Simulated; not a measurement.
# 128-atom supercell of zincblende BAs

Wanted: energy, pressure and frontier levels of the defect-free cell (PBEsol, HSE06 and r²SCAN).

Method: density functional theory, PAW datasets, plane waves.

### 1 Starting point

128 atoms (64 B, 64 As); a = 13.486 Å, b = 13.486 Å, c = 13.486 Å, α = 60.00°, β = 60.00°, γ = 60.00°.

Plan of the steps: (2) PBEsol single point at the single k point (¼, ¼, ¼), on 1 × NVIDIA GB300 with 8 threads of Arm Neoverse-V2; (3) HSE06 single point at the single k point (¼, ¼, ¼), on 1 × NVIDIA GB300 with 8 threads of Arm Neoverse-V2; (4) r²SCAN single point at the single k point (¼, ¼, ¼), on 1 × NVIDIA GB300 with 8 threads of Arm Neoverse-V2.

### 2 PBEsol on the given atoms

Contents of in.yaml:

```yaml
crystal:
  lattice:
    - [0.000000, 9.535764, 9.535764]
    - [9.535764, 0.000000, 9.535764]
    - [9.535764, 9.535764, 0.000000]
  atoms:
    - { symbol: B, position: [0.000000, 0.000000, 0.000000] }
    - { symbol: B, position: [0.500000, 0.000000, 0.000000] }
    - { symbol: B, position: [0.000000, 0.500000, 0.000000] }
    - { symbol: B, position: [0.000000, 0.000000, 0.500000] }
    - { symbol: B, position: [0.250000, 0.250000, 0.250000] }
    - { symbol: B, position: [0.500000, 0.500000, 0.000000] }
    - { symbol: B, position: [0.500000, 0.000000, 0.500000] }
    - { symbol: B, position: [0.750000, 0.250000, 0.250000] }
    - { symbol: B, position: [0.000000, 0.500000, 0.500000] }
    - { symbol: B, position: [0.250000, 0.750000, 0.250000] }
    - { symbol: B, position: [0.250000, 0.250000, 0.750000] }
    - { symbol: B, position: [0.500000, 0.500000, 0.500000] }
    - { symbol: B, position: [0.750000, 0.750000, 0.250000] }
    - { symbol: B, position: [0.750000, 0.250000, 0.750000] }
    - { symbol: B, position: [0.250000, 0.750000, 0.750000] }
    - { symbol: B, position: [0.750000, 0.750000, 0.750000] }
    - { symbol: B, position: [0.000000, 0.000000, 0.250000] }
    - { symbol: B, position: [0.250000, 0.250000, 0.000000] }
    - { symbol: B, position: [0.500000, 0.000000, 0.250000] }
    - { symbol: B, position: [0.750000, 0.250000, 0.000000] }
    - { symbol: B, position: [0.000000, 0.500000, 0.250000] }
    - { symbol: B, position: [0.250000, 0.750000, 0.000000] }
    - { symbol: B, position: [0.000000, 0.000000, 0.750000] }
    - { symbol: B, position: [0.250000, 0.250000, 0.500000] }
    - { symbol: B, position: [0.500000, 0.500000, 0.250000] }
    - { symbol: B, position: [0.750000, 0.750000, 0.000000] }
    - { symbol: B, position: [0.500000, 0.000000, 0.750000] }
    - { symbol: B, position: [0.750000, 0.250000, 0.500000] }
    - { symbol: B, position: [0.000000, 0.500000, 0.750000] }
    - { symbol: B, position: [0.250000, 0.750000, 0.500000] }
    - { symbol: B, position: [0.500000, 0.500000, 0.750000] }
    - { symbol: B, position: [0.750000, 0.750000, 0.500000] }
    - { symbol: B, position: [0.000000, 0.250000, 0.000000] }
    - { symbol: B, position: [0.250000, 0.000000, 0.250000] }
    - { symbol: B, position: [0.500000, 0.250000, 0.000000] }
    - { symbol: B, position: [0.750000, 0.000000, 0.250000] }
    - { symbol: B, position: [0.000000, 0.750000, 0.000000] }
    - { symbol: B, position: [0.000000, 0.250000, 0.500000] }
    - { symbol: B, position: [0.250000, 0.500000, 0.250000] }
    - { symbol: B, position: [0.500000, 0.750000, 0.000000] }
    - { symbol: B, position: [0.250000, 0.000000, 0.750000] }
    - { symbol: B, position: [0.500000, 0.250000, 0.500000] }
    - { symbol: B, position: [0.750000, 0.500000, 0.250000] }
    - { symbol: B, position: [0.750000, 0.000000, 0.750000] }
    - { symbol: B, position: [0.000000, 0.750000, 0.500000] }
    - { symbol: B, position: [0.250000, 0.500000, 0.750000] }
    - { symbol: B, position: [0.500000, 0.750000, 0.500000] }
    - { symbol: B, position: [0.750000, 0.500000, 0.750000] }
    - { symbol: B, position: [0.250000, 0.000000, 0.000000] }
    - { symbol: B, position: [0.750000, 0.000000, 0.000000] }
    - { symbol: B, position: [0.000000, 0.250000, 0.250000] }
    - { symbol: B, position: [0.250000, 0.500000, 0.000000] }
    - { symbol: B, position: [0.250000, 0.000000, 0.500000] }
    - { symbol: B, position: [0.500000, 0.250000, 0.250000] }
    - { symbol: B, position: [0.750000, 0.500000, 0.000000] }
    - { symbol: B, position: [0.750000, 0.000000, 0.500000] }
    - { symbol: B, position: [0.000000, 0.750000, 0.250000] }
    - { symbol: B, position: [0.000000, 0.250000, 0.750000] }
    - { symbol: B, position: [0.250000, 0.500000, 0.500000] }
    - { symbol: B, position: [0.500000, 0.750000, 0.250000] }
    - { symbol: B, position: [0.500000, 0.250000, 0.750000] }
    - { symbol: B, position: [0.750000, 0.500000, 0.500000] }
    - { symbol: B, position: [0.000000, 0.750000, 0.750000] }
    - { symbol: B, position: [0.500000, 0.750000, 0.750000] }
    - { symbol: As, position: [0.062500, 0.062500, 0.062500] }
    - { symbol: As, position: [0.562500, 0.062500, 0.062500] }
    - { symbol: As, position: [0.062500, 0.562500, 0.062500] }
    - { symbol: As, position: [0.062500, 0.062500, 0.562500] }
    - { symbol: As, position: [0.312500, 0.312500, 0.312500] }
    - { symbol: As, position: [0.562500, 0.562500, 0.062500] }
    - { symbol: As, position: [0.562500, 0.062500, 0.562500] }
    - { symbol: As, position: [0.812500, 0.312500, 0.312500] }
    - { symbol: As, position: [0.062500, 0.562500, 0.562500] }
    - { symbol: As, position: [0.312500, 0.812500, 0.312500] }
    - { symbol: As, position: [0.312500, 0.312500, 0.812500] }
    - { symbol: As, position: [0.562500, 0.562500, 0.562500] }
    - { symbol: As, position: [0.812500, 0.812500, 0.312500] }
    - { symbol: As, position: [0.812500, 0.312500, 0.812500] }
    - { symbol: As, position: [0.312500, 0.812500, 0.812500] }
    - { symbol: As, position: [0.812500, 0.812500, 0.812500] }
    - { symbol: As, position: [0.062500, 0.062500, 0.312500] }
    - { symbol: As, position: [0.312500, 0.312500, 0.062500] }
    - { symbol: As, position: [0.562500, 0.062500, 0.312500] }
    - { symbol: As, position: [0.812500, 0.312500, 0.062500] }
    - { symbol: As, position: [0.062500, 0.562500, 0.312500] }
    - { symbol: As, position: [0.312500, 0.812500, 0.062500] }
    - { symbol: As, position: [0.062500, 0.062500, 0.812500] }
    - { symbol: As, position: [0.312500, 0.312500, 0.562500] }
    - { symbol: As, position: [0.562500, 0.562500, 0.312500] }
    - { symbol: As, position: [0.812500, 0.812500, 0.062500] }
    - { symbol: As, position: [0.562500, 0.062500, 0.812500] }
    - { symbol: As, position: [0.812500, 0.312500, 0.562500] }
    - { symbol: As, position: [0.062500, 0.562500, 0.812500] }
    - { symbol: As, position: [0.312500, 0.812500, 0.562500] }
    - { symbol: As, position: [0.562500, 0.562500, 0.812500] }
    - { symbol: As, position: [0.812500, 0.812500, 0.562500] }
    - { symbol: As, position: [0.062500, 0.312500, 0.062500] }
    - { symbol: As, position: [0.312500, 0.062500, 0.312500] }
    - { symbol: As, position: [0.562500, 0.312500, 0.062500] }
    - { symbol: As, position: [0.812500, 0.062500, 0.312500] }
    - { symbol: As, position: [0.062500, 0.812500, 0.062500] }
    - { symbol: As, position: [0.062500, 0.312500, 0.562500] }
    - { symbol: As, position: [0.312500, 0.562500, 0.312500] }
    - { symbol: As, position: [0.562500, 0.812500, 0.062500] }
    - { symbol: As, position: [0.312500, 0.062500, 0.812500] }
    - { symbol: As, position: [0.562500, 0.312500, 0.562500] }
    - { symbol: As, position: [0.812500, 0.562500, 0.312500] }
    - { symbol: As, position: [0.812500, 0.062500, 0.812500] }
    - { symbol: As, position: [0.062500, 0.812500, 0.562500] }
    - { symbol: As, position: [0.312500, 0.562500, 0.812500] }
    - { symbol: As, position: [0.562500, 0.812500, 0.562500] }
    - { symbol: As, position: [0.812500, 0.562500, 0.812500] }
    - { symbol: As, position: [0.312500, 0.062500, 0.062500] }
    - { symbol: As, position: [0.812500, 0.062500, 0.062500] }
    - { symbol: As, position: [0.062500, 0.312500, 0.312500] }
    - { symbol: As, position: [0.312500, 0.562500, 0.062500] }
    - { symbol: As, position: [0.312500, 0.062500, 0.562500] }
    - { symbol: As, position: [0.562500, 0.312500, 0.312500] }
    - { symbol: As, position: [0.812500, 0.562500, 0.062500] }
    - { symbol: As, position: [0.812500, 0.062500, 0.562500] }
    - { symbol: As, position: [0.062500, 0.812500, 0.312500] }
    - { symbol: As, position: [0.062500, 0.312500, 0.812500] }
    - { symbol: As, position: [0.312500, 0.562500, 0.562500] }
    - { symbol: As, position: [0.562500, 0.812500, 0.312500] }
    - { symbol: As, position: [0.562500, 0.312500, 0.812500] }
    - { symbol: As, position: [0.812500, 0.562500, 0.562500] }
    - { symbol: As, position: [0.062500, 0.812500, 0.812500] }
    - { symbol: As, position: [0.562500, 0.812500, 0.812500] }
  symmetry: { detect: false }
kpoints:
  mp_grid: { grid: [1, 1, 1], shift: [0.25, 0.25, 0.25] }
hamiltonian:
  xc: pbesol
scf:
  occupations: { method: fermi_dirac, width: 0.01 }
output:
  forces: true
  eigenvalues: true
  stress: true
  populations: true
  eigenstates: { kpoints: [[0.25, 0.25, 0.25]], e_range: [-6.0, 6.0], localisation: true }
```

Only the run's report was kept, not its log:

```
                   item             value
            plane waves             33823
               k points                 1
                  bands               704
              electrons              1152
         SCF iterations                 7
       free energy (eV)      -317803.4199
E at zero smearing (eV)      -317803.4199
      Fermi energy (eV)            11.739
   largest force (eV/Å)  0.040 on atom 33
         pressure (GPa)              0.30
```

It took 30 s on 1 × NVIDIA GB300 with 8 threads of Arm Neoverse-V2, shared host; peak host memory 4.4 GiB.

At the single k point (¼, ¼, ¼) the filled levels end at 11.013 eV and the empty ones begin at 12.469 eV, a spacing of 1.46 eV.

Frontier states and how far they spread:

```
level (eV)  spin  filling  atoms sharing it  main element  its share  largest atom
      0.00  both     2.00             125.5             B       0.57             –
      0.00  both     2.00             125.5             B       0.57             –
      1.46  both     0.00             123.9             B       0.53             –
      1.46  both     0.00             124.4             B       0.53             –
      1.46  both     0.00             125.4             B       0.53             –
      1.76  both     0.00             127.0             B       0.54             –
      1.76  both     0.00             127.0             B       0.54             –
      1.76  both     0.00             127.0             B       0.54             –
```

### 3 HSE06 single point

in.yaml: that of step 2 with these lines changed.

```diff
@@ -138,3 +138,3 @@
 hamiltonian:
-  xc: pbesol
+  xc: hse06
 scf:
@@ -144,3 +144,2 @@
   eigenvalues: true
-  stress: true
   populations: true
```

The log of this run was not kept. Its report gave:

```
                   item            value
            plane waves            33823
               k points                1
                  bands              704
              electrons             1152
         SCF iterations               21
   outer exchange loops                3
       free energy (eV)     -320858.3539
E at zero smearing (eV)     -320858.3539
      Fermi energy (eV)           11.817
   largest force (eV/Å)  0.042 on atom 6
```

It took 2.9 min on 1 × NVIDIA GB300 with 8 threads of Arm Neoverse-V2, shared host; peak host memory 7.8 GiB.

At the single k point (¼, ¼, ¼) the filled levels end at 10.680 eV and the empty ones begin at 12.959 eV, a spacing of 2.28 eV.

Frontier states and how far they spread:

```
level (eV)  spin  filling  atoms sharing it  main element  its share  largest atom
      0.00  both     2.00             125.9             B       0.56             –
      0.00  both     2.00             125.9             B       0.56             –
      2.28  both     0.00             124.5             B       0.51             –
      2.28  both     0.00             125.3             B       0.51             –
      2.28  both     0.00             126.2             B       0.51             –
      2.58  both     0.00             127.4             B       0.53             –
      2.58  both     0.00             127.4             B       0.53             –
      2.58  both     0.00             127.5             B       0.53             –
```

### 4 r²SCAN on the same atoms

in.yaml: that of step 3 with these lines changed.

```diff
@@ -138,3 +138,3 @@
 hamiltonian:
-  xc: hse06
+  xc: r2scan
 scf:
```

The log of this run was not kept. Its report gave:

```
                   item            value
            plane waves            44039
               k points                1
                  bands              704
              electrons             1152
         SCF iterations                8
       free energy (eV)     -321360.2187
E at zero smearing (eV)     -321360.2187
      Fermi energy (eV)           11.891
   largest force (eV/Å)  0.037 on atom 1
```

It took 42 s on 1 × NVIDIA GB300 with 8 threads of Arm Neoverse-V2, shared host; peak host memory 7.4 GiB.

At the single k point (¼, ¼, ¼) the filled levels end at 11.003 eV and the empty ones begin at 12.783 eV, a spacing of 1.78 eV.

The states next to the gap (eigenstates.tsv), from the top filled level:

```
level (eV)  spin  filling  atoms sharing it  main element  its share  largest atom
      0.00  both     2.00             126.1             B       0.56             –
      0.00  both     2.00             126.1             B       0.56             –
      1.78  both     0.00             124.5             B       0.51             –
      1.78  both     0.00             124.8             B       0.51             –
      1.78  both     0.00             127.3             B       0.51             –
      2.05  both     0.00             127.5             B       0.53             –
      2.05  both     0.00             127.5             B       0.53             –
      2.05  both     0.00             127.5             B       0.53             –
```

### 5 Results

```
 level           time  top filled to lowest empty (eV)  energy (eV/atom)  pressure (GPa)
PBEsol     30 s (GPU)                             1.46        -2482.8392            0.30
 HSE06  2.9 min (GPU)                             2.28        -2506.7059               -
r²SCAN     42 s (GPU)                             1.78        -2510.6267               -
```

**Reading.** At the same k points, PBEsol gives a spacing 0.82 eV smaller and r²SCAN gives a spacing 0.50 eV smaller than the 2.28 eV of HSE06. The HSE06 single point took about 5.9 times as long as the PBEsol one on the same kind of device. No spin–orbit coupling is included; with elements this heavy it would shift the edges. With one k point the spacing samples only the states that fold onto it, so it can exceed the gap over the zone.
